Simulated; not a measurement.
# Cd3SeS2: a trial structure relaxed, part 4 of 4

The task: take a trial cell of Cd3SeS2 to zero force and stress.

DFT PBE, scalar-relativistic, plane waves, PAW.

## (5) A further run, with the input changed

File input.yaml:

```yaml
crystal:
  lattice:
    - [4.2568204166, 0.0, 0.0]
    - [-2.1284102083, 3.6865146201, 0.0]
    - [0.0, 0.0, 20.8238972884]
  atoms:
    - { symbol: Cd, position: [0.3333333333, 0.6666666667, 0.0070238726] }
    - { symbol: Cd, position: [0.3333333333, 0.6666666667, 0.3307825524] }
    - { symbol: Cd, position: [0.3333333333, 0.6666666667, 0.6690104222] }
    - { symbol: Cd, position: [0.6666666667, 0.3333333333, 0.1687972049] }
    - { symbol: Cd, position: [0.6666666667, 0.3333333333, 0.4927922717] }
    - { symbol: Cd, position: [0.6666666667, 0.3333333333, 0.8308180221] }
    - { symbol: Se, position: [0.6666666667, 0.3333333333, 0.621738119] }
    - { symbol: Se, position: [0.6666666667, 0.3333333333, 0.9597561691] }
    - { symbol: S, position: [0.3333333333, 0.6666666667, 0.1303031937] }
    - { symbol: S, position: [0.3333333333, 0.6666666667, 0.4543414827] }
    - { symbol: S, position: [0.3333333333, 0.6666666667, 0.7922985868] }
    - { symbol: S, position: [0.6666666667, 0.3333333333, 0.2923381029] }
basis:
  ecutwfc: 420
kpoints:
  mp_grid: { grid: [6, 6, 2] }
hamiltonian:
  xc: pbe
  pseudopotentials: { kind: nc }
scf:
  occupations: { method: gaussian, width: 0.02 }
  max_iter: 100
output:
  forces: true
  eigenvalues: true
  stress: true
magnetization:
  spin_polarized: true
  spin_orbit: true
```

Command:

```
$ dft run input.yaml --threads 1 --pin off --max-ram 2560MiB --backend cpu --events-out ev --progress --plain --runs-dir out
```

The log of the run:

```text
Error: 2 input errors — fix all and re-run
  1. inconsistent input (magnetization.spin_orbit, magnetization.noncollinear): true requires noncollinear: true — spin–orbit coupling acts on 2-spinor wavefunctions; set both flags
  2. inconsistent input (magnetization.spin_orbit, hamiltonian.pseudopotentials.kind): true requires a fully-relativistic hamiltonian.pseudopotentials.kind (nc_fr or paw_fr), or kind: all_electron without datasets and paw, which then solves Dirac's equation on LAPW. paw_fr resolves this project's PAW files (source: dft) by j as it reads them
```

Run time: 0.02 s. Hardware: 1 thread of AMD EPYC 9R45 (Zen 5), shared host; peak memory 0.038 GiB.

## (6) Diagnosis

The program refused the input before any cycle. The line that matters: «2 input errors — fix all and re-run 1. inconsistent input (magnetization.spin_orbit, magnetization.noncollinear): true requires noncollinear: true — spin–orbit coupling acts on 2-spinor wavefunctions; set both flags»

Look at the input: magnetization.spin_orbit is true. The potentials chosen hold no spin-orbit term, or the run isn't non-collinear.

Fix: delete magnetization.spin_orbit (the default then holds).

## (7) What came out

The summary covers parts 1 to 4. Changes of volume or cell count from the first structure of part 1.

```
                              quantity                                                                        value
symmetry at the end (tolerance 0.02 Å)                                                   space group P3m1 (No. 156)
                     conventional cell  a = 4.257 Å, b = 4.257 Å, c = 20.824 Å, α = 90.00°, β = 90.00°, γ = 120.00°
                                volume                                                                27.23 Å³/atom
              energy over the elements                                                                -0.64 eV/atom
                       gap on the mesh                                                                      0.71 eV
```

The space group P3m1 (No. 156) is kept, and the volume per atom grows by 10.8 % from the first guess. A negative formation energy is needed for stability but isn't enough; other structures and compounds were not set against it here. No finished test with a distortion of lower symmetry is shown, so the end may be a saddle point.
